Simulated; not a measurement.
# Ca3SnO: the cost of one run

Program: an electronic-structure code. Level of theory: DFT PBE, scalar-relativistic, plane waves, PAW. These are calculated values, not measurements.

1 further run of the same task is left out (it didn't finish).

**1. Starting point**

It takes space group Pm-3m (No. 221, cubic). The conventional cell has a = 4.845 Å, b = 4.845 Å, c = 4.845 Å, α = 90.00°, β = 90.00°, γ = 90.00°. Around Ca (site symmetry 4/mmm) lie 2 O at 2.42 Å. Sn (site symmetry m-3m) has 12 Ca at 3.43 Å as nearest neighbours. O (site symmetry m-3m) has 6 Ca at 2.42 Å as nearest neighbours.

Structure file:

```cif
data_structure
_symmetry_space_group_name_H-M 'Pm-3m'
_symmetry_Int_Tables_number 221
_cell_length_a 4.8449
_cell_length_b 4.8449
_cell_length_c 4.8449
_cell_angle_alpha 90.000
_cell_angle_beta 90.000
_cell_angle_gamma 90.000
_cell_volume 113.72
loop_
_atom_site_label
_atom_site_type_symbol
_atom_site_symmetry_multiplicity
_atom_site_Wyckoff_symbol
_atom_site_fract_x
_atom_site_fract_y
_atom_site_fract_z
_atom_site_occupancy
Ca1 Ca 3 c 0.50000 0.00000 0.50000 1
Sn1 Sn 1 a 0.00000 0.00000 0.00000 1
O1 O 1 b 0.50000 0.50000 0.50000 1
```

The cell was relaxed beforehand at this level, from a distorted copy of a database structure. At a tolerance of 0.05 Å it has space group Pm-3m (No. 221); it has 22.74 Å³/atom, an uncorrected energy of -1.62 eV/atom over the elements.

**2. Bands, states and charges**

input.yaml

```yaml
crystal:
  lattice:
    - [4.8448503808, 0.0, 0.0]
    - [0.0, 4.8448503808, 0.0]
    - [0.0, 0.0, 4.8448503808]
  atoms:
    - { symbol: Ca, position: [0.5, 0.0, 0.5] }
    - { symbol: Ca, position: [0.5, 0.5, 0.0] }
    - { symbol: Ca, position: [0.0, 0.5, 0.5] }
    - { symbol: Sn, position: [0.0, 0.0, 0.0] }
    - { symbol: O, position: [0.5, 0.5, 0.5] }
basis:
  ecutwfc: 420
kpoints:
  mp_grid: { grid: [8, 8, 8] }
  band_path:
    path:
      - [[0.0, 0.0, 0.0], [0.0, 0.5, 0.0], [0.5, 0.5, 0.0], [0.0, 0.0, 0.0], [0.5, 0.5, 0.5], [0.0, 0.5, 0.0]]
      - [[0.5, 0.5, 0.5], [0.5, 0.5, 0.0]]
    npoints: 14
hamiltonian:
  xc: pbe
scf:
  occupations: { method: gaussian, width: 0.1 }
  n_extra_bands: 12
output:
  forces: true
  stress: true
  eigenvalues: true
  populations: true
  dos: { projected: true, de: 0.02, nscf_kmesh: { grid: [10, 10, 10] } }
  bader: true
  write_density: true
  write_potential: true
  elf: true
  volumetric_format: npy
```

On the command line:

```bash
$ dft run input.yaml --threads 1 --pin off --max-ram 2560MiB --backend cpu --events-out ev --progress --plain --runs-dir out
```

What time and memory should one allow on 1 thread of Arm Neoverse V1, shared host?

About 57 s, with a peak of 0.47 GiB.
